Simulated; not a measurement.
**PaF3 (BiF3 type): response to moved atoms and strain**

Aim: move atoms of PaF3 (BiF3 type) or strain its cell, and read the forces, the stress and the rise in energy. The cell was built by placing the elements on the sites of a structure type; the runs don't test whether it is the stable form.

Computed with an electronic-structure code (DFT PBEsol, scalar-relativistic, plane waves, PAW, unless a step's input says otherwise).

## 1. The structure to begin with

Symmetry: Fm-3m, No. 225, cubic system. The conventional cell has a = 5.760 Å, b = 5.760 Å, c = 5.760 Å, α = 90.00°, β = 90.00°, γ = 90.00°. Pa (site symmetry m-3m) is surrounded by 8 F at 2.49 Å. F (site symmetry m-3m) has 8 F at 2.49 Å as nearest neighbours. 

Coordinates:

```
Pa F
1.0
     0.00000    2.87977    2.87977
     2.87977    0.00000    2.87977
     2.87977    2.87977    0.00000
Pa F
1 3
Direct
  0.00000 0.00000 0.00000
  0.50000 0.50000 0.50000
  0.25000 0.25000 0.25000
  0.75000 0.75000 0.75000
```

An earlier run at PBEsol left this cell at 11.941 Å³/atom and 0.00 GPa (10×10×10 mesh).

The changes: atom 3 (F) moved 0.12 Å along y; strain e6 = +0.03, atoms carried along.

## 2. Atom 3 (F) moved 0.12 Å along y

Input file input.yaml:

```yaml
crystal:
  lattice:
    - [0.0, 2.8797662817, 2.8797662817]
    - [2.8797662817, 0.0, 2.8797662817]
    - [2.8797662817, 2.8797662817, 0.0]
  atoms:
    - { symbol: Pa, position: [0.0, 0.0, 0.0], spin: 1.74 }
    - { symbol: F, position: [0.5, 0.5, 0.5] }
    - { symbol: F, position: [0.2708350241, 0.2291649759, 0.2708350241] }
    - { symbol: F, position: [0.75, 0.75, 0.75] }
basis:
  ecutwfc: 420
  ecutrho_ratio: 4
kpoints:
  mp_grid: { grid: [10, 10, 10] }
hamiltonian:
  xc: pbesol
scf:
  occupations: { method: gaussian, width: 0.05 }
  lower_state_search: "off"
output:
  forces: true
  stress: true
  eigenvalues: true
  populations: true
magnetization:
  spin_polarized: true
checkpoint:
  read: start.run
  write: ck
  compress: false
  write_wavefunctions: false
  write_every: 100000
```

start.run holds the converged state of the cell before the atoms were moved.

The program printed, shortened:

```text
Warning: checkpoint.read: the run can stay near the saved state's solution: 1 site(s) moved relative to the saved geometry (max |Δs| = 2.084e-2 fractional); the SCF starts from the saved state under `checkpoint.density_extrapolation: transplant`, in force with no word given. A run without [...]
Warning: RAYON_NUM_THREADS=4 ignored (pool sized by the plan → 4); use --threads N
Pa: projections on atomic orbitals take those of the free atom [Xe 4f14 5d10] 5f2 6s2 6p6 6d1 7s2, of charge +0.00 (hamiltonian.pseudopotentials.projection_atoms); the dataset's partial waves leave at most 6.5e-5 of an orbital's norm unspanned inside its sphere
band count auto-derived: 27 (N_el = 34.0; filled up to band 17; 22 by the electrons, moments and atoms)
[...]
Pseudopotentials: kind: paw
Pseudopotential: Pa, paw, valence charge 13, recommended cutoff 420 eV (normal), Pa.paw
Pseudopotential: F, paw, valence charge 7, recommended cutoff 420 eV (normal), F.paw
Functional definition: PBEsol
[...]
Crystal: 4 atoms, lattice volume = 47.764 Å³
Basis set: ecut = 420 eV, 941 PW (Γ), exchange–correlation on 60×60×60 points (8 copies of the dense FFT grid, shifted against one another)
Bands: 27, of which v1, the nominal top of the filled ones, is band 17 counted from 1 (16 counted from 0)
Symmetry: 4 space group operations
Space group: Imm2 (ITA 44), of the structure as read, at distance tolerance 3.6e-5 Å
Magnetic group: BNS 44.229 (UNI 327), of the structure as read, at distance tolerance 3.6e-5 Å
k-points: 171 of 1000 (time reversal used)
[...]
SCF converged after 8 iterations
Magnetization: 2.0000 μB (18.0000 up, 16.0000 down)
Absolute magnetization: 2.0445 μB (∫|ρ↑−ρ↓|, with the PAW one-centre terms)
Spin contamination: 0.0015 ħ² per cell (⟨S²⟩ above its minimum at these occupations)
Per-site moments (μB) at R_I (Å): [(1.5411934006381087, 1.0009921222634741), (-0.00783493426651271, 1.0009921222634741), (0.013227537335876786, 1.0009921222634741), (0.01682451810910056, 1.0287546872270468)]
Free energy (F): -15872.473621 eV
[...]
E sigma→0 (E₀):  -15872.469134 eV
Entropy (-TS):   -0.008974 eV (-2.243 meV/atom)
Fermi energy:    16.530346 eV
[...]
--- Forces (eV/Å), atoms counted from 1 ---
  atom   1  Pa     0.00000000     0.32794686     0.00000000
  atom   2  F      0.00000000     0.30569767    -0.00000000
  atom   3  F     -0.00000000    -0.74450399     0.00000000
  atom   4  F      0.00000000     0.11097129    -0.00000000
[...]
--- Stress (GPa, compression-positive) ---
        0.555704      -0.000000      -0.053995
       -0.000000       0.231899      -0.000000
       -0.053995      -0.000000       0.555704
  P = ⅓ Tr σ = 0.4478 GPa (4.478 kbar)
--- Band table (eV; the first three rows and the last of 342) ---
  k-point 0 ↑: bands = ["-26.8066", "-11.5250", "-10.8981", "-8.9635", "-3.5659", "-3.4997", "-3.4734", "5.6988", "5.7661", "5.8800", "7.0467", "7.1972", "7.3004", "9.7424", "9.8209", "9.9573", "16.6559", "16.6584", "16.6598", "16.8800", "16.9151", "17.2318", "17.2685", "17.2737", [...]
--- Löwdin populations: 4 sites ---
  site symbol       q [e]    m [muB]
     0     Pa     11.9672     2.0164
     1      F      7.4285    -0.0119
     2      F      7.2632    -0.0059
     3      F      7.2664    -0.0055
  spilling = 0.002197 (of n_electrons = 34.000000)
```

Wall time 35 s (4 threads of an x86-64 CPU, shared host); peak memory 0.71 GiB.

Result: volume 11.941 Å³/atom, pressure 0.45 GPa, metallic, moments in the atoms' spheres Pa 1.54 μB.

Forces on the atoms, as numbers:

```tsv
atom	x (eV/Å)	y (eV/Å)	z (eV/Å)
Pa1	0.000	0.328	0.000
F2	0.000	0.306	0.000
F3	0.000	-0.745	0.000
F4	0.000	0.111	0.000
```

## 3. Strain e6 = +0.03, atoms carried along

Input file input.yaml:

```yaml
crystal:
  lattice:
    - [0.0431964942, 2.8797662817, 2.8797662817]
    - [2.8797662817, 0.0431964942, 2.8797662817]
    - [2.9229627759, 2.9229627759, 0.0]
  atoms:
    - { symbol: Pa, position: [0.0, 0.0, 0.0], spin: 1.74 }
    - { symbol: F, position: [0.5, 0.5, 0.5] }
    - { symbol: F, position: [0.25, 0.25, 0.25] }
    - { symbol: F, position: [0.75, 0.75, 0.75] }
basis:
  ecutwfc: 420
  ecutrho_ratio: 4
kpoints:
  mp_grid: { grid: [10, 10, 10] }
hamiltonian:
  xc: pbesol
scf:
  occupations: { method: gaussian, width: 0.05 }
output:
  forces: true
  stress: true
  eigenvalues: true
  populations: true
magnetization:
  spin_polarized: true
```

The program printed:

```text
Warning: RAYON_NUM_THREADS=4 ignored (pool sized by the plan → 4); use --threads N
Pa: projections on atomic orbitals take those of the free atom [Xe 4f14 5d10] 5f2 6s2 6p6 6d1 7s2, of charge +0.00 (hamiltonian.pseudopotentials.projection_atoms); the dataset's partial waves leave at most 6.5e-5 of an orbital's norm unspanned inside its sphere
band count auto-derived: 27 (N_el = 34.0; filled up to band 17; 22 by the electrons, moments and atoms)
Engine: dft, x86_64-unknown-linux-gnu
[... 4 set-up lines as earlier in the session ...]
  exchange = pbesol_x
  correlation = pbesol_c
Crystal: 4 atoms, lattice volume = 47.753 Å³
Basis set: ecut = 420 eV, 933 PW (Γ), exchange–correlation on 60×60×60 points (8 copies of the dense FFT grid, shifted against one another)
Bands: 27, of which v1, the nominal top of the filled ones, is band 17 counted from 1 (16 counted from 0)
Symmetry: 8 space group operations
Space group: Immm (ITA 71), of the structure as read, at distance tolerance 3.6e-5 Å
Magnetic group: BNS 71.533 (UNI 631), of the structure as read, at distance tolerance 3.6e-5 Å
k-points: 171 of 1000
Non-local potential: Pa, projectors of the file, l = 0: 3, l = 1: 2, l = 2: 2, l = 3: 3
Non-local potential: F, projectors of the file, l = 0: 2, l = 1: 2, l = 2: 1
PAW form: soft (Blöchl's): semilocal exchange-correlation on the pseudo side does not see the compensation charge
PAW frozen core: Pa, regenerated for the run's functional, and the local potential with it (the file was generated under x = pbe(κ = 0.804, μ = 0.2195149727645171), c = pbe(β = 0.06672455060314922))
PAW frozen core: F, regenerated for the run's functional, and the local potential with it (the file was generated under x = pbe(κ = 0.804, μ = 0.2195149727645171), c = pbe(β = 0.06672455060314922))
PAW one-centre angular grid: Pa, 590 points (default); XC on 64 Gauss nodes
PAW one-centre angular grid: F, 110 points (default); XC on 64 Gauss nodes
Initial density: superposition of atomic densities (chi_scale 0.1, normalization cell, long waves kept (reshape's long-wave potential 0.00 eV rms))
Starting moments: Σ|m| = 1.74 μB on 1 of 4 sites
Initial wavefunctions: pseudopotential atomic-orbital guess
Functional: x = pbesol(κ = 0.804, μ = 0.12345679012345678), c = pbesol(β = 0.046)
SCF iter   1: F=—  HF=-15872.816804 eV  |F-HF|=—  |Δ(HF+E_count)|=         —  Δρ=8.51e-2 (↑8.51e-2 ↓6.83e-2)  dr2=1.11e1  dr2_m=1.02e-1  M=1.872 μB ∫|m|=1.982 μB  β_m=0.30  ethr=3.10e-3  ⟨swp⟩=6.0  Hψ=36124  notcnv=0
Mixer restart at iter 1: flushing history
preconditioner: auto → Kerker (q_TF=auto, 2.578 Å⁻¹)  [metal: Δε(μ)=0.001 eV  Ē_g=14.150 eV  σ=0.050 eV  W_gap=0.01  n_scr=14 (ndim 8)  ℏωp=30.4 eV  f_vac=0.000  D(μ)=7.23/eV (n_scr^D=112)]
spin=Collinear: Kerker preconditioning applied to the charge; magnetization (m = ρ↑ − ρ↓) channel mixes plain (no charge-response kernel on spin).
SCF iter   2: F=—  HF=-15871.985376 eV  |F-HF|=—  |Δ(HF+E_count)|=   8.31e-1  Δρ=4.91e-2 (↑4.91e-2 ↓2.65e-2)  dr2=3.96e0  dr2_m=9.91e-2  M=1.995 μB ∫|m|=2.080 μB  β_m=0.46  ethr=3.10e-3  ⟨swp⟩=2.3  Hψ=19426  notcnv=0  defer=1027
SCF iter   3: F=—  HF=-15872.504514 eV  |F-HF|=—  |Δ(HF+E_count)|=   5.19e-1  Δρ=2.69e-2 (↑2.69e-2 ↓1.29e-2)  dr2=1.29e0  dr2_m=3.15e-2  M=2.000 μB ∫|m|=2.081 μB  β_m=0.73  ethr=3.10e-3  ⟨swp⟩=2.3  Hψ=18441  notcnv=0  defer=1033
SCF iter   4: F=—  HF=-15872.304118 eV  |F-HF|=—  |Δ(HF+E_count)|=   2.00e-1  Δρ=1.28e-2 (↑1.28e-2 ↓7.86e-3)  dr2=7.58e-2  dr2_m=1.74e-2  M=2.000 μB ∫|m|=2.039 μB  β_m=0.78  ethr=3.10e-3  ⟨swp⟩=3.6  Hψ=21619  notcnv=0  defer=951
SCF iter   5: F=—  HF=-15872.488544 eV  |F-HF|=—  |Δ(HF+E_count)|=   1.84e-1  Δρ=4.98e-3 (↑4.98e-3 ↓4.15e-3)  dr2=2.72e-2  dr2_m=9.42e-4  M=2.000 μB ∫|m|=2.044 μB  β_m=0.81  ethr=2.23e-4  ⟨swp⟩=2.5  Hψ=19788  notcnv=0  defer=870
SCF iter   6: F=—  HF=-15872.504424 eV  |F-HF|=—  |Δ(HF+E_count)|=   1.59e-2  Δρ=1.34e-3 (↑1.34e-3 ↓1.24e-3)  dr2=3.02e-3  dr2_m=2.29e-4  M=2.000 μB ∫|m|=2.046 μB  β_m=0.83  ethr=8.01e-5  ⟨swp⟩=2.5  Hψ=18667  notcnv=0  defer=873
SCF iter   7: F=—  HF=-15872.504381 eV  |F-HF|=—  |Δ(HF+E_count)|=   4.31e-5  Δρ=3.39e-4 (↑2.86e-4 ↓3.39e-4)  dr2=2.00e-4  dr2_m=7.31e-6  M=2.000 μB ∫|m|=2.045 μB  β_m=0.91  ethr=8.87e-6  ⟨swp⟩=2.0  Hψ=16779  notcnv=0  defer=873
SCF iter   8: F=—  HF=-15872.504374 eV  |F-HF|=—  |Δ(HF+E_count)|=   6.90e-6  Δρ=9.21e-5 (↑9.21e-5 ↓7.17e-5)  dr2=1.37e-5  dr2_m=2.87e-7  M=2.000 μB ∫|m|=2.045 μB  β_m=0.96  ethr=5.87e-7  ⟨swp⟩=2.2  Hψ=11498  notcnv=0  defer=873
SCF iter   9: F=—  HF=-15872.504399 eV  |F-HF|=—  |Δ(HF+E_count)|=   2.57e-5  Δρ=1.85e-5 (↑1.85e-5 ↓1.41e-5)  dr2=3.77e-7  dr2_m=3.06e-8  M=2.000 μB ∫|m|=2.045 μB  β_m=0.98  ethr=4.03e-8  ⟨swp⟩=2.0  Hψ=14151  notcnv=0  defer=873
SCF iter  10: F=—  HF=-15872.504399 eV  |F-HF|=—  |Δ(HF+E_count)|=   3.59e-8  Δρ=4.00e-6 (↑4.00e-6 ↓2.34e-6)  dr2=7.58e-9  dr2_m=1.11e-9  M=2.000 μB ∫|m|=2.045 μB  β_m=0.99  ethr=1.11e-9  ⟨swp⟩=2.2  Hψ=14053  notcnv=0  defer=873
SCF iter  11: F=-15872.504399 eV  HF=-15872.504399 eV  |F-HF|=1.31e-10  |Δ(HF+E_count)|=   7.49e-9  Δρ=1.43e-6 (↑1.43e-6 ↓5.17e-7)  dr2=6.64e-10  dr2_m=1.84e-10  M=2.000 μB ∫|m|=2.045 μB  ethr=2.23e-11  ⟨swp⟩=8.0  Hψ=38520  notcnv=0
SCF 1 converged in 11 iterations: F = -15872.504399 eV  dr2 = 6.64e-10
SCF converged after 11 iterations
Magnetization: 2.0000 μB (18.0000 up, 16.0000 down)
Absolute magnetization: 2.0451 μB (∫|ρ↑−ρ↓|, with the PAW one-centre terms)
Spin contamination: 0.0015 ħ² per cell (⟨S²⟩ above its minimum at these occupations)
Per-site moments (μB) at R_I (Å): [(1.5649205481494541, 1.0184931186832187), (-0.007650844066867942, 1.0184931186832187), (0.01542049324325506, 1.018493118683219), (0.015420493243255125, 1.0184931186832187)]
Free energy (F): -15872.504399 eV
Harris-Foulkes:  -15872.504399 eV  (|F-HF|=1.31e-10)
Internal energy: -15872.495124 eV  (E = F + TS)
E sigma→0 (E₀):  -15872.499762 eV
Entropy (-TS):   -0.009275 eV (-2.319 meV/atom)
Fermi energy:    16.541830 eV
--- Per-component energies (eV) ---
  E_band       = 38.225946
  E_kinetic    = 866.337939
  E_local      = -1695.415429  (includes V_loc(G=0)·N_el)
  E_nonlocal   = 439.784747
  E_hartree    = 611.660230
  E_xc         = -462.937322
  E_vxc        = -474.486787  (∫ρ·V_xc dr)
  E_paw        = -12878.325221  (= ΣΔE_a)
  E_vpaw       = -321.321470  (= ΣTr[D̂ρ^β])
  E_aug_tail   = 0.006146  (compensation charges beyond the density's cutoff)
  E_ewald      = -2753.891303
  E_core_change = 0.285090  (= ΣΔE_core)
  E_smearing   = -0.009275  (= −TS)
  E_closure    = 0.000000  (closes the sum)
  Σ components = -15872.504399   (vs F -15872.504399, Δ=0.00e0)
--- Forces (eV/Å), atoms counted from 1 ---
  atom   1  Pa    -0.00000000    -0.00000000    -0.00000000
  atom   2  F      0.00000000     0.00000000    -0.00000000
  atom   3  F      0.00000000    -0.00000000    -0.00357407
  atom   4  F      0.00000000    -0.00000000     0.00357407
  max |Σ_I F_I| component: 9.54e-18 eV/Å
--- Stress (GPa, compression-positive) ---
        0.133249      -3.084502      -0.000000
       -3.084502       0.133249       0.000000
       -0.000000       0.000000       0.197673
  P = ⅓ Tr σ = 0.1547 GPa (1.547 kbar)
--- Band table (eV; the first three rows and the last of 342) ---
  k-point 0 ↑: bands = ["-26.7955", "-11.5131", "-10.8963", "-8.9637", "-3.5115", "-3.4944", "-3.4876", "5.7778", "5.7815", "5.7853", "7.1555", "7.1791", "7.2122", "9.7511", "9.8419", "9.9245", "16.6562", "16.6716", "16.6889", "16.9198", "16.9324", "17.2369", "17.2600", "17.3013", "17.3177", "17.5611", "20.3973"]
  k-point 1 ↑: bands = ["-26.7895", "-11.5314", "-10.9157", "-8.9837", "-3.5290", "-3.5073", "-3.4670", "5.8188", "5.8208", "5.8723", "7.1650", "7.1875", "7.3543", "9.5556", "9.7905", "9.8939", "16.5403", "16.5466", "16.6859", "17.0451", "17.0741", "17.1979", "17.2780", "17.4044", "17.4501", "17.9158", "20.2899"]
  k-point 2 ↑: bands = ["-26.7740", "-11.5724", "-10.9738", "-9.0389", "-3.5740", "-3.5467", "-3.3921", "5.8875", "5.8953", "6.1714", "7.2241", "7.2308", "7.5394", "9.2195", "9.7004", "9.8053", "16.4101", "16.4169", "16.6920", "17.0433", "17.0892", "17.1175", "17.2873", "17.8693", "17.9270", "18.7456", "20.0542"]
  k-point 170 ↓: bands = ["-25.6910", "-11.6562", "-11.1212", "-9.3288", "-3.2031", "-3.2010", "-2.0800", "6.1878", "7.1570", "7.2001", "7.4814", "7.6400", "7.7433", "9.2346", "9.7102", "9.7688", "17.1159", "17.6175", "17.6741", "17.7087", "17.8230", "17.9624", "18.0109", "18.0515", "18.1548", "19.5176", "21.4208"]
--- Löwdin populations: 4 sites ---
  site symbol       q [e]    m [muB]
     0     Pa     11.9659     2.0168
     1      F      7.4283    -0.0124
     2      F      7.2657    -0.0056
     3      F      7.2657    -0.0056
  spilling = 0.002188 (of n_electrons = 34.000000)
```

It took 52 s on 4 threads of an x86-64 CPU, shared host; peak memory 0.67 GiB.

Result: volume 11.938 Å³/atom, pressure 0.15 GPa, a metal on this mesh, moments in the atoms' spheres Pa 1.56 μB.

## 4. Results

| change | change of free energy (meV/atom) | largest force (eV/Å) | largest change of stress (GPa) |
| --- | --- | --- | --- |
| atom 3 (F) moved 0.12 Å along y | 11.15 | 0.745 | 0.55 |
| strain e6 = +0.03, atoms carried along | 3.46 | 0.004 | 3.08 |

Moving atom 3 by 0.12 Å meets a restoring force of 0.745 eV/Å along the move, a force constant of about 6.2 eV/Å². The strain e6 = +0.03 changes that stress component by -3.08 GPa (compression positive), a ratio of 103 GPa; that is a secant over a finite strain with the atoms carried along, not the elastic constant. Not one of these changes lowers the energy. Without a U or exact exchange the f states pile up at the Fermi level, so the metal found here may be the functional's error. No spin–orbit coupling, a notable omission for heavy elements.
